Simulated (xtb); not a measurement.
# BBrFH3Si (SMILES FB([SiH3])Br): levels of theory compared

We compute a comparison of 3 runs (GFN-FF, GFN2-xTB, GFN0-xTB) of BBrFH3Si. 

The calculation is run with xtb 6.7.1.

### Step 1. The system as given

BBrFH3Si has 7 atoms, charge 0, and is taken as a singlet. As SMILES, `FB([SiH3])Br`. Geometry: optimised at GFN2-xTB.

Bond lengths: F1–B2 1.318 Å, B2–Si3 1.991 Å, B2–Br4 1.891 Å, Si3–H5 1.465 Å, Si3–H6 1.466 Å, Si3–H7 1.466 Å. Angles: F1–B2–Si3 121.7°, F1–B2–Br4 113.6°, Si3–B2–Br4 124.7°, B2–Si3–H5 111.5°, B2–Si3–H6 110.9°, B2–Si3–H7 110.9°, H5–Si3–H6 107.8°, H5–Si3–H7 107.9°, H6–Si3–H7 107.7°.

### Step 2. Energy and forces at GFN-FF (run 1)

xtb.inp reads:

```
$chrg 0
$spin 0
$end
```

input.xyz reads:

```xyz
7

F     -0.845920    -1.677579     1.059135
B     -0.695769    -0.870427     0.027644
Si     0.595815     0.644470     0.065336
Br    -1.809927    -1.300038    -1.438908
H      0.604752     1.374319    -1.204992
H      0.254175     1.595921     1.127472
H      1.958173     0.165435     0.318613
```

Started as:

```
$ xtb input.xyz --gff --grad --input xtb.inp -P 1 > input.out
```

What it wrote:

```text
* xtb version 6.7.1
   ID    Z sym.   atoms
    1    9 F      1
    2    5 B      2
    3   14 Si     3
    4   35 Br     4
    5    1 H      5-7

           -------------------------------------------------
          |                Calculation Setup                |
           -------------------------------------------------

          program call               : xtb input.xyz --gff --grad --input xtb.inp -P 1
          coordinate file            : input.xyz
          omp threads                :                     1

[... 75 lines left out ...]
         :: total energy              -0.578470363649 Eh    ::
[... 20 lines left out ...]
molecular dipole:
[... 4 lines left out ...]
          | TOTAL ENERGY               -0.578470363649 Eh   |
[... 3 lines left out ...]
[WARNING] Runtime exception occurred
[... 3 lines left out ...]
------------------------------------------------------------------------
------------------------------------------------------------------------
 total:
 * wall-time:     0 d,  0 h,  0 min,  0.003 sec
 *  cpu-time:     0 d,  0 h,  0 min,  0.003 sec
 * ratio c/w:     1.000 speedup
 SCF:
 * wall-time:     0 d,  0 h,  0 min,  0.000 sec
 *  cpu-time:     0 d,  0 h,  0 min,  0.000 sec
 * ratio c/w:     1.000 speedup
```

Standard error:

```text
normal termination of xtb
```

It took 0.014 s on 1 thread of Arm Neoverse V1, shared host.

### Step 3. Energy and gradient at GFN2-xTB (run 2)

coord reads:

```
$coord
     -1.598557123343     -3.170164862424      2.001475079006  f
     -1.314812856005     -1.644868641480      0.052239588989  b
      1.125927170944      1.217871795538      0.123467146079  si
     -3.420266335566     -2.456715771606     -2.719142038533  br
      1.142815653320      2.597086517870     -2.277104862365  h
      0.480321137727      3.015853606539      2.130613293184  h
      3.700410674637      0.312626841427      0.602091309745  h
$end
```

Started as:

```
$ xtb coord --json --grad > out.txt
```

What it wrote:

```text
* xtb version 6.7.1
   ID    Z sym.   atoms
    1    9 f      1
    2    5 b      2
    3   14 si     3
    4   35 br     4
    5    1 h      5-7

           -------------------------------------------------
          |                Calculation Setup                |
           -------------------------------------------------

          program call               : xtb coord --json --grad
          coordinate file            : coord
          omp threads                :                     1

[... 41 lines left out ...]
          :  -> SCF convergence          0.1000000E-05 Eh   :
[... 13 lines left out ...]
   *** convergence criteria satisfied after 16 iterations ***
[... 93 lines left out ...]
molecular dipole:
[... 9 lines left out ...]
           -------------------------------------------------
          | TOTAL ENERGY              -13.369876289490 Eh   |
          | GRADIENT NORM               0.000214075727 Eh/α |
          | HOMO-LUMO GAP               3.141119266948 eV   |
           -------------------------------------------------

------------------------------------------------------------------------
------------------------------------------------------------------------
 total:
 * wall-time:     0 d,  0 h,  0 min,  0.013 sec
 *  cpu-time:     0 d,  0 h,  0 min,  0.013 sec
 * ratio c/w:     1.000 speedup
 SCF:
 * wall-time:     0 d,  0 h,  0 min,  0.005 sec
 *  cpu-time:     0 d,  0 h,  0 min,  0.005 sec
 * ratio c/w:     1.000 speedup
```

Standard error:

```text
normal termination of xtb
```

It took 0.026 s on 1 thread of Arm Neoverse V1, shared host.

### Step 4. Energy and forces at GFN0-xTB (run 3)

struc.tmol reads:

```
$coord
     -1.598557123343     -3.170164862424      2.001475079006  f
     -1.314812856005     -1.644868641480      0.052239588989  b
      1.125927170944      1.217871795538      0.123467146079  si
     -3.420266335566     -2.456715771606     -2.719142038533  br
      1.142815653320      2.597086517870     -2.277104862365  h
      0.480321137727      3.015853606539      2.130613293184  h
      3.700410674637      0.312626841427      0.602091309745  h
$end
```

Started as:

```
$ xtb struc.tmol --grad --gfn 0 > run.log 2> xtb.err
```

What it wrote:

```text
* xtb version 6.7.1
   ID    Z sym.   atoms
    1    9 f      1
    2    5 b      2
    3   14 si     3
    4   35 br     4
    5    1 h      5-7

           -------------------------------------------------
          |                Calculation Setup                |
           -------------------------------------------------

          program call               : xtb struc.tmol --grad --gfn 0
          coordinate file            : struc.tmol
          omp threads                :                     1

[... 6 lines left out ...]
        zeta-weighting                 1.000000
[... 60 lines left out ...]
         :: total energy             -12.374091819975 Eh    ::
[... 66 lines left out ...]
 dipole moment from electron density (au)
[... 3 lines left out ...]
           -------------------------------------------------
          | TOTAL ENERGY              -12.374091819975 Eh   |
          | GRADIENT NORM               0.052657059093 Eh/α |
          | HOMO-LUMO GAP               2.977006791832 eV   |
           -------------------------------------------------

------------------------------------------------------------------------
------------------------------------------------------------------------
 total:
 * wall-time:     0 d,  0 h,  0 min,  0.010 sec
 *  cpu-time:     0 d,  0 h,  0 min,  0.010 sec
 * ratio c/w:     1.000 speedup
 SCF:
 * wall-time:     0 d,  0 h,  0 min,  0.002 sec
 *  cpu-time:     0 d,  0 h,  0 min,  0.002 sec
 * ratio c/w:     1.000 speedup
```

Standard error:

```text
normal termination of xtb
```

It took 0.022 s on 1 thread of Arm Neoverse V1, shared host.

### Step 5. Overview of the runs

```tsv
run	level	energy (Eh)	dipole moment (D)	dispersion energy (kJ/mol)	largest force (eV/Å)	wall time
1	GFN-FF	-0.578470	3.37	-7.73	1.233	0.014 s
2	GFN2-xTB	-13.369876	2.97	-10.59	0.007	0.026 s
3	GFN0-xTB	-12.374092	0.71	-4.04	1.911	0.022 s
```

### Step 6. What came out

```
                             quantity         value
                  run 3: total energy  -12.37409 Eh
                 run 3: dipole moment        0.71 D
                   run 3: HOMO energy     -10.37 eV
                   run 3: LUMO energy      -7.40 eV
                 run 3: HOMO–LUMO gap       2.98 eV
             run 3: dispersion energy  -4.04 kJ/mol
      run 3: largest force on an atom    1.911 eV/Å
run 3: mean polarisability (D4 model)    67.3 bohr³
```

In words: The dipole moment runs from 0.71 D (GFN0-xTB) to 3.37 D (GFN-FF). All runs together took 0.062 s, the longest 0.026 s.
